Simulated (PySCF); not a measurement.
# C2H3BZn (SMILES C#C[BH][ZnH]): CAM-B3LYP/3-21G

Aim: the vertical ionisation energy of C2H3BZn at CAM-B3LYP/3-21G, from 2 runs. 

Program for the calculation: PySCF 2.14.0.

1 further run of the same task is left out (it didn't finish).

## (1) The structure to begin with

C2H3BZn has 7 atoms, charge 0, and is taken as a singlet. As SMILES, `C#C[BH][ZnH]`. The shape comes from GFN2-xTB, which is rough for such elements, and wasn't checked as a minimum.

Bond lengths: C1–C2 1.212 Å, C2–B3 1.489 Å, B3–Zn4 2.053 Å, C1–H5 1.052 Å, B3–H6 1.170 Å, Zn4–H7 1.580 Å. Angles: C1–C2–B3 177.9°, C2–B3–Zn4 107.8°, C2–C1–H5 179.5°, C2–B3–H6 116.7°, Zn4–B3–H6 135.4°, B3–Zn4–H7 161.0°.

## (2) A single-point energy at CAM-B3LYP/3-21G

Contents of run.py:

```python
from pyscf import gto, dft

system = gto.M(
    atom='''
C     -3.589591     0.055596    -0.461414
C     -1.564807    -0.203958     0.578974
B      0.968560    -0.484696     1.771051
Zn     3.644375     0.343514    -0.913550
H     -5.353084     0.268436    -1.355765
H      1.005504    -1.091827     3.896937
H      4.889043     1.112916    -3.516232
''',
    max_memory=1860,
    unit='bohr',
    verbose=3,
    basis='3-21g',
)

mf = dft.RKS(system, xc='cam-b3lyp')
mf.grids.level = 4
mf.conv_tol = 1e-10
mf.kernel()
if not mf.converged:
    mf = mf.newton().run(mf.mo_coeff, mf.mo_occ)

etot = mf.e_tot
print('E(%s) = %.9f' % ('CAM-B3LYP', etot))
```

Command:

```console
OMP_NUM_THREADS=1 python run.py
```

Log:

```text
converged SCF energy = -1872.74617338128
E(CAM-B3LYP) = -1872.746173381
```

It took 9.6 s on 1 thread of Arm Neoverse V2, shared host; peak memory 0.32 GiB.

## (3) The doublet cation

Contents of run.py:

```python
from pyscf import gto, dft

mol = gto.Mole()
mol.atom = [
    ('C', (-1.899530, 0.029420, -0.244170)),
    ('C', (-0.828060, -0.107930, 0.306380)),
    ('B', (0.512540, -0.256490, 0.937200)),
    ('Zn', (1.928520, 0.181780, -0.483430)),
    ('H', (-2.832730, 0.142050, -0.717440)),
    ('H', (0.532090, -0.577770, 2.062170)),
    ('H', (2.587170, 0.588930, -1.860710)),
]
mol.spin = 1
mol.basis = '3-21g'
mol.max_memory = 1860
mol.charge = 1
mol.verbose = 3
mol.build()

calc0 = dft.UKS(mol, xc='cam-b3lyp')
calc0.grids.level = 4
calc0.conv_tol = 1e-10
calc0.kernel()
if not calc0.converged:
    calc0 = calc0.newton().run(calc0.mo_coeff, calc0.mo_occ)

etot = calc0.e_tot
print('E(%s) = %.9f' % ('CAM-B3LYP', etot))
```

Command:

```console
OMP_NUM_THREADS=1 python run.py
```

Log:

```text
converged SCF energy = -1872.42006732121  <S^2> = 0.7737052  2S+1 = 2.0235664
E(CAM-B3LYP) = -1872.420067321
```

Run time: 22 s. Hardware: 1 thread of Arm Neoverse V2, shared host; peak memory 0.33 GiB.

## (4) Results

At CAM-B3LYP/3-21G:

```
                                          quantity           value
                     singlet C2H3BZn: total energy  -1872.74617 Eh
                    singlet C2H3BZn: dipole moment          0.76 D
                      singlet C2H3BZn: HOMO energy        -7.87 eV
                      singlet C2H3BZn: LUMO energy        -1.44 eV
                    singlet C2H3BZn: HOMO–LUMO gap         6.43 eV
                      doublet cation: total energy  -1872.42007 Eh
doublet cation: HOMO energy (highest over α and β)       -14.82 eV
 doublet cation: LUMO energy (lowest over α and β)        -9.88 eV
                              doublet cation: ⟨S²⟩           0.774
vertical ionisation energy (to the doublet cation)        8.874 eV
```

**Reading.** The vertical ionisation energy comes to 8.87 eV (205 kcal/mol). The negative HOMO energy of the first species, 7.87 eV, lies 1.01 eV below that difference. Mulliken charges (singlet C2H3BZn) run from -0.32 on C1 to +0.30 on Zn4; they depend strongly on the basis.
